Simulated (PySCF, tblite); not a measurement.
# C₈H₈O₂S₂, a complex of two parts: infrared bands, NMR shifts, interaction energy and electronic excitations, part 3 of 4

tblite 0.8.0 and PySCF 2.14.0. Atoms count from 0, parts from 1. The steps go on from the part before.

## (7) Shielding tensors: HF/STO-3G

Job settings and geometry (Å):

```
{"job": {"kind": "nmr", "xc": "HF", "basis": "STO-3G", "pop": false, "scf": {"damp": 2.0, "max_cycle": 54}}, "charge": 0, "multiplicity": 1, "parts": [{"atoms": "0-11", "charge": 0, "multiplicity": 1}, {"atoms": "12-19", "charge": 0, "multiplicity": 1}]}
C      1.677613     0.164210     0.695636
C      2.191771     0.251025    -0.561043
S      0.999730     0.198920    -1.815999
C     -0.249786     0.049241    -0.634037
C     -1.660251    -0.073770    -0.672238
C     -2.175125    -0.161911     0.583778
S     -0.983474    -0.103844     1.837313
C      0.266072     0.048130     0.656330
H      2.266790     0.179914     1.600339
H      3.232091     0.348717    -0.826177
H     -2.248429    -0.095147    -1.577998
H     -3.215742    -0.260350     0.848177
C      2.488000    -3.252525     1.335255
C      3.203974    -2.796658     2.575308
O      3.468979    -1.657506     2.846768
O      3.524329    -3.819263     3.375652
H      1.526954    -3.678192     1.620547
H      3.072594    -4.025917     0.840559
H      2.333529    -2.409168     0.666632
H      3.977878    -3.475673     4.162513
```

Method: GIAO HF/STO-3G NMR shielding, non-relativistic, gas phase.

Log:

```text
damping 2.00 in the first 6 cycles
final grid: 178552 points
cycle   1  E = -1237.6699509309  dE =  3.488e+00  |g| = 7.787e-01  |ddm| = 6.345e+00
cycle   2  E = -1236.4685938084  dE =  1.201e+00  |g| = 1.760e+00  |ddm| = 2.488e+00
cycle   3  E = -1219.9758512667  dE =  1.649e+01  |g| = 4.913e+00  |ddm| = 1.284e+01
cycle   4  E = -1185.1103828068  dE =  3.487e+01  |g| = 4.886e+00  |ddm| = 1.449e+01
cycle   5  E = -1170.0901765614  dE =  1.502e+01  |g| = 1.111e+01  |ddm| = 6.501e+00
cycle   6  E = -1152.8732095323  dE =  1.722e+01  |g| = 5.695e+00  |ddm| = 3.007e+01
cycle   7  E = -1153.6905097058  dE = -8.173e-01  |g| = 4.769e+00  |ddm| = 3.110e+01
cycle   8  E = -1179.1458609546  dE = -2.546e+01  |g| = 7.452e+00  |ddm| = 2.680e+01
cycle   9  E = -1233.2572372443  dE = -5.411e+01  |g| = 2.813e+00  |ddm| = 1.569e+01
cycle  10  E = -1237.5045690343  dE = -4.247e+00  |g| = 1.082e+00  |ddm| = 6.495e+00
cycle  11  E = -1237.8652114810  dE = -3.606e-01  |g| = 3.034e-01  |ddm| = 1.411e+00
cycle  12  E = -1237.8769448526  dE = -1.173e-02  |g| = 2.425e-01  |ddm| = 5.713e-01
cycle  13  E = -1237.8838741700  dE = -6.929e-03  |g| = 1.989e-01  |ddm| = 1.285e-01
cycle  14  E = -1237.8901701119  dE = -6.296e-03  |g| = 1.607e-01  |ddm| = 1.182e-01
cycle  15  E = -1237.9001186970  dE = -9.949e-03  |g| = 5.165e-02  |ddm| = 2.467e-01
cycle  16  E = -1237.9016230803  dE = -1.504e-03  |g| = 1.363e-02  |ddm| = 1.125e-01
cycle  17  E = -1237.9017926361  dE = -1.696e-04  |g| = 6.258e-03  |ddm| = 4.099e-02
cycle  18  E = -1237.9018243511  dE = -3.171e-05  |g| = 2.402e-03  |ddm| = 1.852e-02
cycle  19  E = -1237.9018300023  dE = -5.651e-06  |g| = 9.868e-04  |ddm| = 8.347e-03
cycle  20  E = -1237.9018309267  dE = -9.244e-07  |g| = 5.072e-04  |ddm| = 2.863e-03
cycle  21  E = -1237.9018312120  dE = -2.853e-07  |g| = 1.992e-04  |ddm| = 2.114e-03
cycle  22  E = -1237.9018312430  dE = -3.101e-08  |g| = 3.808e-05  |ddm| = 7.232e-04
cycle  23  E = -1237.9018312442  dE = -1.182e-09  |g| = 1.412e-05  |ddm| = 1.353e-04
cycle  24  E = -1237.9018312442  dE = -9.322e-11  |g| = 4.166e-06  |ddm| = 3.361e-05
converged SCF energy = -1237.9018312442

GIAO shielding tensors (ppm)
atom      isotropic    diamagn.    paramagn.     s11        s22        s33       span
  0 C      130.222     259.433    -129.211     44.094    131.024    215.547    171.453
  1 C      108.897     260.154    -151.257     16.320    111.881    198.489    182.170
  2 S      624.474    1046.225    -421.751    533.136    602.821    737.465    204.329
  3 C      106.729     263.743    -157.013     38.009     98.417    183.762    145.754
  4 C      131.584     258.121    -126.537     46.399    134.844    213.511    167.112
  5 C      108.791     259.786    -150.995     16.796    111.135    198.441    181.645
  6 S      623.934    1046.826    -422.892    532.013    601.742    738.046    206.034
  7 C      106.613     264.551    -157.938     38.106     97.682    184.052    145.946
  8 H       25.953      33.757      -7.805     23.637     25.074     29.146      5.509
  9 H       25.953      31.795      -5.842     23.243     26.949     27.665      4.422
 10 H       26.655      32.507      -5.852     22.619     27.262     30.082      7.463
 11 H       26.037      31.648      -5.611     23.097     27.062     27.951      4.853
 12 C      224.283     247.960     -23.676    216.320    219.723    236.806     20.486
 13 C      108.942     256.774    -147.832     -7.093    166.257    167.663    174.756
 14 O      -95.218     386.106    -481.324   -502.745   -236.731    453.821    956.566
 15 O      268.737     371.752    -103.015    148.259    322.648    335.304    187.045
 16 H       31.930      33.293      -1.363     26.662     30.904     38.224     11.562
 17 H       31.687      29.990       1.697     26.069     29.332     39.658     13.589
 18 H       31.724      35.491      -3.767     25.190     27.135     42.847     17.657
 19 H       28.310      25.147       3.162     22.826     25.077     37.026     14.200

== part 1 alone, relaxed ==
damping 2.00 in the first 6 cycles
final grid: 112232 points
cycle   1  E = -1013.0394434533  dE =  2.489e+00  |g| = 3.467e-01  |ddm| = 5.266e+00
cycle   2  E = -1012.7706127491  dE =  2.688e-01  |g| = 8.084e-01  |ddm| = 1.136e+00
cycle   3  E = -1007.2087655915  dE =  5.562e+00  |g| = 1.657e+00  |ddm| = 1.043e+01
cycle   4  E = -1001.8612292360  dE =  5.348e+00  |g| = 1.906e+00  |ddm| = 1.168e+01
cycle   5  E = -996.0337844812  dE =  5.827e+00  |g| = 2.369e+00  |ddm| = 1.375e+01
cycle   6  E = -996.9088066014  dE = -8.750e-01  |g| = 5.460e+00  |ddm| = 1.995e+01
cycle   7  E = -989.3249764808  dE =  7.584e+00  |g| = 5.485e+00  |ddm| = 1.814e+01
cycle   8  E = -1011.9261929478  dE = -2.260e+01  |g| = 1.772e+00  |ddm| = 1.301e+01
cycle   9  E = -1012.8603423609  dE = -9.341e-01  |g| = 7.914e-01  |ddm| = 2.373e+00
cycle  10  E = -1013.0471071832  dE = -1.868e-01  |g| = 3.475e-01  |ddm| = 8.113e-01
cycle  11  E = -1013.0955307586  dE = -4.842e-02  |g| = 3.929e-02  |ddm| = 5.505e-01
cycle  12  E = -1013.0963418514  dE = -8.111e-04  |g| = 3.335e-02  |ddm| = 1.079e-01
cycle  13  E = -1013.0966986766  dE = -3.568e-04  |g| = 1.147e-02  |ddm| = 4.145e-02
cycle  14  E = -1013.0967647029  dE = -6.603e-05  |g| = 1.830e-03  |ddm| = 2.732e-02
cycle  15  E = -1013.0967669122  dE = -2.209e-06  |g| = 6.832e-04  |ddm| = 5.122e-03
cycle  16  E = -1013.0967671794  dE = -2.672e-07  |g| = 1.323e-04  |ddm| = 1.684e-03
cycle  17  E = -1013.0967671918  dE = -1.243e-08  |g| = 4.844e-05  |ddm| = 3.600e-04
cycle  18  E = -1013.0967671931  dE = -1.230e-09  |g| = 1.987e-05  |ddm| = 1.084e-04
cycle  19  E = -1013.0967671933  dE = -2.306e-10  |g| = 4.251e-06  |ddm| = 5.113e-05
converged SCF energy = -1013.0967671933

GIAO shielding tensors (ppm)
atom      isotropic    diamagn.    paramagn.     s11        s22        s33       span
  0 C      131.698     256.841    -125.143     46.397    135.184    213.514    167.118
  1 C      108.840     258.432    -149.592     16.873    111.215    198.432    181.558
  2 S      623.820    1044.890    -421.070    532.071    601.814    737.574    205.502
  3 C      106.907     262.057    -155.151     38.340     98.614    183.766    145.426
  4 C      131.717     256.834    -125.116     46.433    135.198    213.521    167.088
  5 C      108.850     258.444    -149.593     16.863    111.239    198.449    181.586
  6 S      623.745    1044.892    -421.146    532.118    601.682    737.436    205.318
  7 C      106.890     262.059    -155.169     38.317     98.586    183.768    145.451
  8 H       26.666      31.500      -4.834     22.652     27.261     30.085      7.434
  9 H       26.023      30.624      -4.601     23.111     27.192     27.765      4.654
 10 H       26.668      31.502      -4.833     22.652     27.262     30.091      7.440
 11 H       26.022      30.625      -4.604     23.111     27.187     27.766      4.656

== part 2 alone, relaxed ==
damping 2.00 in the first 6 cycles
final grid: 66320 points
cycle   1  E = -224.6312433631  dE =  9.922e-01  |g| = 6.965e-01  |ddm| = 3.532e+00
cycle   2  E = -223.9835972269  dE =  6.476e-01  |g| = 1.418e+00  |ddm| = 1.321e+00
cycle   3  E = -220.9497897857  dE =  3.034e+00  |g| = 2.423e+00  |ddm| = 5.662e+00
cycle   4  E = -214.3102658590  dE =  6.640e+00  |g| = 1.976e+00  |ddm| = 8.923e+00
cycle   5  E = -213.5834846154  dE =  7.268e-01  |g| = 1.946e+00  |ddm| = 3.914e+00
cycle   6  E = -199.8508037608  dE =  1.373e+01  |g| = 4.326e+00  |ddm| = 1.500e+01
cycle   7  E = -208.7288561138  dE = -8.878e+00  |g| = 2.456e+00  |ddm| = 1.567e+01
cycle   8  E = -210.1690409237  dE = -1.440e+00  |g| = 3.213e+00  |ddm| = 1.516e+01
cycle   9  E = -224.5685357499  dE = -1.440e+01  |g| = 8.361e-01  |ddm| = 1.137e+01
cycle  10  E = -224.7601341748  dE = -1.916e-01  |g| = 3.597e-01  |ddm| = 1.157e+00
cycle  11  E = -224.7813881847  dE = -2.125e-02  |g| = 2.479e-01  |ddm| = 3.332e-01
cycle  12  E = -224.7898884396  dE = -8.500e-03  |g| = 1.934e-01  |ddm| = 1.585e-01
cycle  13  E = -224.7994961111  dE = -9.608e-03  |g| = 1.174e-01  |ddm| = 1.668e-01
cycle  14  E = -224.8046570896  dE = -5.161e-03  |g| = 3.459e-02  |ddm| = 1.678e-01
cycle  15  E = -224.8052189386  dE = -5.618e-04  |g| = 3.516e-03  |ddm| = 6.729e-02
cycle  16  E = -224.8052259857  dE = -7.047e-06  |g| = 5.393e-04  |ddm| = 7.673e-03
cycle  17  E = -224.8052261685  dE = -1.827e-07  |g| = 8.092e-05  |ddm| = 1.478e-03
cycle  18  E = -224.8052261725  dE = -4.021e-09  |g| = 1.610e-05  |ddm| = 2.100e-04
cycle  19  E = -224.8052261727  dE = -1.988e-10  |g| = 6.575e-06  |ddm| = 4.648e-05
converged SCF energy = -224.8052261727

GIAO shielding tensors (ppm)
atom      isotropic    diamagn.    paramagn.     s11        s22        s33       span
  0 C      223.469     245.008     -21.539    214.501    218.515    237.390     22.889
  1 C      109.839     255.931    -146.092     -7.658    166.657    170.518    178.176
  2 O      -98.792     385.250    -484.042   -508.547   -241.200    453.372    961.919
  3 O      269.081     378.032    -108.952    149.370    322.786    335.087    185.718
  4 H       31.378      30.362       1.016     26.714     28.717     38.704     11.991
  5 H       31.371      30.362       1.009     26.690     28.737     38.687     11.997
  6 H       31.069      30.355       0.714     26.363     28.791     38.052     11.690
  7 H       28.327      29.799      -1.472     23.079     25.304     36.597     13.517
```

It took 25 s on 1 thread of Intel Xeon at 2.50GHz, shared host; peak memory 0.61 GiB.

A normal end doesn't make this result sound: the basis STO-3G is minimal.

## (8) Interaction energy: minimum 2 of the search, PBE0-D3(BJ)/def2-SVPD

Job settings and geometry (Å):

```
{"job": {"kind": "inter", "xc": "PBE0", "basis": "def2-SVPD", "disp": "d3bj"}, "charge": 0, "multiplicity": 1, "parts": [{"atoms": "0-11", "charge": 0, "multiplicity": 1}, {"atoms": "12-19", "charge": 0, "multiplicity": 1}]}
C      1.604154     0.299596     0.355122
C      2.021784     0.044673    -0.913190
S      0.739850    -0.352777    -2.007644
C     -0.414364    -0.185130    -0.732625
C     -1.818981    -0.326388    -0.620823
C     -2.232855    -0.078661     0.651081
S     -0.951847     0.330596     1.739693
C      0.197666     0.166098     0.463715
H      2.255745     0.565302     1.174360
H      3.034571     0.083052    -1.279539
H     -2.472653    -0.597959    -1.436530
H     -3.245296    -0.113839     1.019777
C      1.383123     3.021249    -3.221128
C      2.281436     2.987520    -2.017229
O      3.422223     2.612263    -2.014296
O      1.655870     3.393126    -0.906821
H      0.752456     3.907084    -3.203971
H      0.745988     2.136290    -3.175356
H      1.978852     2.986142    -4.129666
H      2.260836     3.306359    -0.151713
```

Level: PBE0-D3(BJ)/def2-SVPD interaction energy, counterpoise and uncorrected, gas phase.

Log:

```text
part 1, own basis, geometry of the cluster
coarse grid: 12248 points
cycle   1  E = -1026.3363130932  dE =  1.663e+00  |g| = 3.120e-01  |ddm| = 8.702e+00
cycle   2  E = -1026.3177353877  dE =  1.858e-02  |g| = 4.071e-01  |ddm| = 1.951e+00
cycle   3  E = -1026.3621845673  dE = -4.445e-02  |g| = 7.870e-02  |ddm| = 1.344e+00
cycle   4  E = -1026.3635252570  dE = -1.341e-03  |g| = 3.940e-02  |ddm| = 3.046e-01
cycle   5  E = -1026.3639203838  dE = -3.951e-04  |g| = 9.262e-03  |ddm| = 9.723e-02
cycle   6  E = -1026.3639452190  dE = -2.484e-05  |g| = 1.689e-03  |ddm| = 2.756e-02
cycle   7  E = -1026.3639458364  dE = -6.174e-07  |g| = 5.416e-04  |ddm| = 4.114e-03
final grid: 112232 points
cycle   8  E = -1026.4707801140  dE = -1.204e-05  |g| = 1.022e-02  |ddm| = 1.702e-01
cycle   9  E = -1026.4707391097  dE =  4.100e-05  |g| = 1.570e-02  |ddm| = 5.722e-02
cycle  10  E = -1026.4708079923  dE = -6.888e-05  |g| = 1.652e-03  |ddm| = 4.506e-02
cycle  11  E = -1026.4708086934  dE = -7.011e-07  |g| = 3.940e-04  |ddm| = 5.884e-03
cycle  12  E = -1026.4708087364  dE = -4.305e-08  |g| = 5.125e-05  |ddm| = 1.219e-03
cycle  13  E = -1026.4708087370  dE = -5.516e-10  |g| = 2.576e-05  |ddm| = 3.458e-04
converged SCF energy = -1026.4708087370

part 2, own basis, geometry of the cluster
coarse grid: 6824 points
cycle   1  E = -228.4978489442  dE =  5.955e-01  |g| = 8.576e-01  |ddm| = 3.391e+00
cycle   2  E = -228.1957920485  dE =  3.021e-01  |g| = 1.529e+00  |ddm| = 2.432e+00
cycle   3  E = -228.6287226903  dE = -4.329e-01  |g| = 2.551e-01  |ddm| = 1.777e+00
cycle   4  E = -228.6408453303  dE = -1.212e-02  |g| = 6.362e-02  |ddm| = 2.611e-01
cycle   5  E = -228.6415015132  dE = -6.562e-04  |g| = 1.926e-02  |ddm| = 6.760e-02
cycle   6  E = -228.6415871489  dE = -8.564e-05  |g| = 3.027e-03  |ddm| = 2.383e-02
cycle   7  E = -228.6415890412  dE = -1.892e-06  |g| = 6.366e-04  |ddm| = 4.131e-03
final grid: 66320 points
cycle   8  E = -228.6844611385  dE = -8.500e-06  |g| = 1.053e-02  |ddm| = 5.983e-02
cycle   9  E = -228.6844214253  dE =  3.971e-05  |g| = 1.793e-02  |ddm| = 2.370e-02
cycle  10  E = -228.6844814357  dE = -6.001e-05  |g| = 2.173e-03  |ddm| = 1.543e-02
cycle  11  E = -228.6844823464  dE = -9.108e-07  |g| = 2.419e-04  |ddm| = 1.928e-03
cycle  12  E = -228.6844823560  dE = -9.598e-09  |g| = 8.058e-05  |ddm| = 2.938e-04
cycle  13  E = -228.6844823575  dE = -1.497e-09  |g| = 1.019e-05  |ddm| = 1.166e-04
cycle  14  E = -228.6844823576  dE = -2.211e-11  |g| = 1.166e-06  |ddm| = 1.628e-05
converged SCF energy = -228.6844823576

part 1, own basis, relaxed alone: E = -1026.4708457802 (as before)

part 2, own basis, relaxed alone: E = -228.6846056414 (as before)

cluster
final grid: 178552 points
cycle   1  E = -1255.1572098863  dE = -4.983e-03  |g| = 2.607e-02  |ddm| = 3.296e+00
cycle   2  E = -1255.1570662598  dE =  1.436e-04  |g| = 3.745e-02  |ddm| = 2.012e-01
cycle   3  E = -1255.1573849316  dE = -3.187e-04  |g| = 7.888e-03  |ddm| = 7.937e-02
cycle   4  E = -1255.1573987130  dE = -1.378e-05  |g| = 1.698e-03  |ddm| = 2.155e-02
cycle   5  E = -1255.1573992807  dE = -5.677e-07  |g| = 7.844e-04  |ddm| = 5.725e-03
cycle   6  E = -1255.1573994172  dE = -1.365e-07  |g| = 2.249e-04  |ddm| = 2.043e-03
cycle   7  E = -1255.1573994293  dE = -1.217e-08  |g| = 8.744e-05  |ddm| = 8.457e-04
cycle   8  E = -1255.1573994312  dE = -1.900e-09  |g| = 2.321e-05  |ddm| = 2.732e-04
cycle   9  E = -1255.1573994314  dE = -1.401e-10  |g| = 6.163e-06  |ddm| = 9.443e-05
converged SCF energy = -1255.1573994314

part 1 in the basis of the cluster
final grid: 178552 points
cycle   1  E = -1026.4731544065  dE = -2.344e-03  |g| = 4.283e-03  |ddm| = 2.906e+00
cycle   2  E = -1026.4731607845  dE = -6.378e-06  |g| = 3.055e-03  |ddm| = 1.413e-01
cycle   3  E = -1026.4731623938  dE = -1.609e-06  |g| = 1.887e-03  |ddm| = 2.227e-02
cycle   4  E = -1026.4731633362  dE = -9.424e-07  |g| = 5.596e-04  |ddm| = 6.509e-03
cycle   5  E = -1026.4731634183  dE = -8.205e-08  |g| = 1.347e-04  |ddm| = 2.015e-03
cycle   6  E = -1026.4731634226  dE = -4.373e-09  |g| = 2.678e-05  |ddm| = 3.733e-04
cycle   7  E = -1026.4731634228  dE = -1.328e-10  |g| = 1.467e-05  |ddm| = 9.532e-05
converged SCF energy = -1026.4731634228

part 2 in the basis of the cluster
final grid: 178552 points
cycle   1  E = -228.6852194155  dE = -7.374e-04  |g| = 1.528e-03  |ddm| = 1.457e+00
cycle   2  E = -228.6852204352  dE = -1.020e-06  |g| = 6.532e-04  |ddm| = 5.962e-02
cycle   3  E = -228.6852204313  dE =  3.889e-09  |g| = 6.984e-04  |ddm| = 2.762e-03
cycle   4  E = -228.6852205202  dE = -8.895e-08  |g| = 1.735e-04  |ddm| = 8.989e-04
cycle   5  E = -228.6852205260  dE = -5.778e-09  |g| = 3.477e-05  |ddm| = 2.284e-04
cycle   6  E = -228.6852205262  dE = -2.129e-10  |g| = 8.886e-06  |ddm| = 4.182e-05
converged SCF energy = -228.6852205262

Interaction energy (kcal/mol)
  counterpoise       -2.504
  uncorrected        -4.444
  dispersion part    -3.122
  deformation         0.101
  binding            -2.403

Decomposition of the uncorrected value (kcal/mol)
  electrostatic      -4.576
  Pauli               6.499
  orbital            -3.246
  dispersion         -3.122

Charge of each part in the cluster: -0.001 0.001
```

It took 5.2 min on 1 thread of Intel Xeon at 2.50GHz, shared host; peak memory 1.1 GiB.

Counterpoise interaction energy: -2.50 kcal/mol.

(Continued in part 4 of 4.)
